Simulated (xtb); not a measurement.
# C4H9O (SMILES C[CH]COC) at GFN2-xTB

Aim: the electronic atomisation energy of C4H9O at GFN2-xTB, from 4 runs. 

Program for the calculation: xtb 6.7.1.

7 further runs of the same task are left out: 7 set aside as unsound or not needed.

## Step 1: The system as given

C4H9O has 14 atoms, charge 0, and is taken as a doublet. As SMILES, `C[CH]COC`. The coordinates come from a GFN2-xTB relaxation. This is one conformer, not always the lowest.

Bond lengths: C1–C2 1.475 Å, C2–C3 1.480 Å, C3–O4 1.411 Å, O4–C5 1.400 Å, C1–H6 1.090 Å, C1–H7 1.098 Å, C1–H8 1.087 Å, C2–H9 1.076 Å, C3–H10 1.106 Å, C3–H11 1.115 Å, C5–H12 1.098 Å, C5–H13 1.098 Å, C5–H14 1.088 Å. Some angles: C1–C2–C3 122.2°, C2–C3–O4 111.3°, C3–O4–C5 113.0°, C1–C2–H9 119.9°, C3–C2–H9 117.2°, C2–C1–H6 110.9°, C2–C1–H7 111.4°, C2–C1–H8 110.0°, C2–C3–H10 110.0°, C2–C3–H11 110.7°.

## Step 2: Energy and gradient at GFN2-xTB

.CHRG

```
0
```

.UHF

```
1
```

coord

```
$coord
     -2.763233128473      0.387979670647      2.871136490189  c
     -0.061926325104     -0.291055617715      2.746244490612  c
      1.410661654772     -0.110416697462      0.376263368674  c
     -0.145792370515     -0.452098078055     -1.760809008404  o
      1.175315163211     -0.253941396627     -4.044240673834  c
     -3.762841556616     -0.814982185767      4.212671963322  h
     -3.023901950104      2.344734380913      3.511564673825  h
     -3.617446028587      0.210364312193      1.011967236998  h
      0.972736522651     -0.649045334764      4.459999318513  h
      2.948199521551     -1.525651489455      0.378512142763  h
      2.355203463644      1.768160043029      0.227579717189  h
      2.043908879134      1.619400802498     -4.255965588837  h
      2.666157897451     -1.690057662298     -4.186366975667  h
     -0.197022845753     -0.543409644397     -5.548557155342  h
$end
```

Launch:

```
$ xtb coord --gfn 2 --grad --parallel 1 > coord.out
```

Output:

```text
* xtb version 6.7.1
[...]
          :  # basis functions                  29          :
[...]
          :  # electrons                        31          :
[...]
          :  Hamiltonian                  GFN2-xTB          :
[...]
          :  net charge                          0          :
          :  unpaired electrons                  1          :
[...]
   *** convergence criteria satisfied after 10 iterations ***
[...]
         ::                     SUMMARY                     ::
         :::::::::::::::::::::::::::::::::::::::::::::::::::::
         :: total energy             -17.124986187638 Eh    ::
         :: gradient norm              0.000296445248 Eh/a0 ::
         :: HOMO-LUMO gap              9.012378588606 eV    ::
         ::.................................................::
         :: SCC energy               -17.324343925791 Eh    ::
         :: -> isotropic ES            0.019124712611 Eh    ::
         :: -> anisotropic ES          0.003836926185 Eh    ::
         :: -> anisotropic XC          0.005315634936 Eh    ::
         :: -> dispersion             -0.006453751642 Eh    ::
         :: repulsion energy           0.199357738153 Eh    ::
         :: add. restraining           0.000000000000 Eh    ::
         :: total charge               0.000000000000 e     ::
         :::::::::::::::::::::::::::::::::::::::::::::::::::::
[...]
        16        1.0000           -0.2939798              -7.9996 (HOMO)
        17                          0.0372190               1.0128 (LUMO)
[...]
          | TOTAL ENERGY              -17.124986187638 Eh   |
          | GRADIENT NORM               0.000296445248 Eh/α |
          | HOMO-LUMO GAP               9.012378588606 eV   |
           -------------------------------------------------
[...]
```

Standard error:

```text
normal termination of xtb
```

Run time: 0.03 s. Hardware: 1 thread of Intel Xeon 6975P-C (Granite Rapids), shared host.

## Step 3: The C atom: a single-point energy at GFN2-xTB

input.xyz

```xyz
1
C
C      0.00000000     0.00000000     0.00000000
```

Run the same way, it converges to -1.79330 Eh (log not shown).

## Step 4: The H atom: a single-point energy at GFN2-xTB

xcontrol

```
$chrg 0
$spin 1
$end
```

start.xyz

```xyz
1
start
H      0.00000000     0.00000000     0.00000000
```

Run the same way, it converges to -0.39348 Eh (log not shown).

## Step 5: The O atom: a single-point energy at GFN2-xTB

in.coord

```
$coord angs
     0.0000000     0.0000000     0.0000000  O
$end
```

Launch:

```
$ xtb in.coord --gfn 2 --uhf 2 --json --sp --parallel 1 > out.txt
```

Output:

```text
* xtb version 6.7.1
[...]
          :  # basis functions                   4          :
[...]
          :  # electrons                         6          :
[...]
          :  Hamiltonian                  GFN2-xTB          :
[...]
          :  net charge                          0          :
          :  unpaired electrons                  2          :
[...]
   *** convergence criteria satisfied after 3 iterations ***
[...]
         ::                     SUMMARY                     ::
         :::::::::::::::::::::::::::::::::::::::::::::::::::::
         :: total energy              -3.767606950376 Eh    ::
         :: gradient norm              0.000000000000 Eh/a0 ::
         :: HOMO-LUMO gap              0.000000000000 eV    ::
         ::.................................................::
         :: SCC energy                -3.767606950376 Eh    ::
         :: -> isotropic ES            0.000000000000 Eh    ::
         :: -> anisotropic ES          0.000000000000 Eh    ::
         :: -> anisotropic XC          0.000000000000 Eh    ::
         :: -> dispersion              0.000000000000 Eh    ::
         :: repulsion energy           0.000000000000 Eh    ::
         :: add. restraining           0.000000000000 Eh    ::
         :: total charge              -0.000000000000 e     ::
         :::::::::::::::::::::::::::::::::::::::::::::::::::::
[...]
         4        1.3333           -0.5697291             -15.5031 (HOMO)
      -------------------------------------------------------------
[...]
          | TOTAL ENERGY               -3.767606950376 Eh   |
          | GRADIENT NORM               0.000000000000 Eh/α |
          | HOMO-LUMO GAP     ************************ eV   |
           -------------------------------------------------
[...]
```

Standard error:

```text
normal termination of xtb
```

It took 0.026 s on 1 thread of Intel Xeon 6975P-C (Granite Rapids), shared host.

## Step 6: What came out

Level: GFN2-xTB.

```
                                quantity          value
                  molecule: total energy   -17.12499 Eh
                 molecule: dipole moment         1.26 D
   molecule: HOMO energy (partly filled)       -8.00 eV
                   molecule: LUMO energy        1.01 eV
             molecule: dispersion energy  -16.94 kJ/mol
      molecule: largest force on an atom     0.007 eV/Å
molecule: mean polarisability (D4 model)     56.5 bohr³
                    C atom: total energy    -1.79330 Eh
                   C atom: dipole moment         0.00 D
     C atom: HOMO energy (partly filled)      -12.88 eV
                     C atom: LUMO energy      -12.88 eV
  C atom: mean polarisability (D4 model)     12.3 bohr³
                    H atom: total energy    -0.39348 Eh
                   H atom: dipole moment         0.00 D
     H atom: HOMO energy (partly filled)      -10.71 eV
  H atom: mean polarisability (D4 model)      5.0 bohr³
                    O atom: total energy    -3.76761 Eh
                   O atom: dipole moment         0.00 D
     O atom: HOMO energy (partly filled)      -15.50 eV
  O atom: mean polarisability (D4 model)      5.2 bohr³
           electronic atomisation energy      71.916 eV
```

The method runs without spin polarisation, so open shells lack the exchange term that lowers high spin: such energies come out too high. Taking the molecule apart into free atoms costs 71.92 eV (6939 kJ/mol), before zero-point energy and without spin-orbit coupling. Tight-binding and semi-empirical models aren't fitted to free atoms, so this value can be far from the true one. Mulliken charges (molecule) run from -0.31 on O4 to +0.09 on C3.
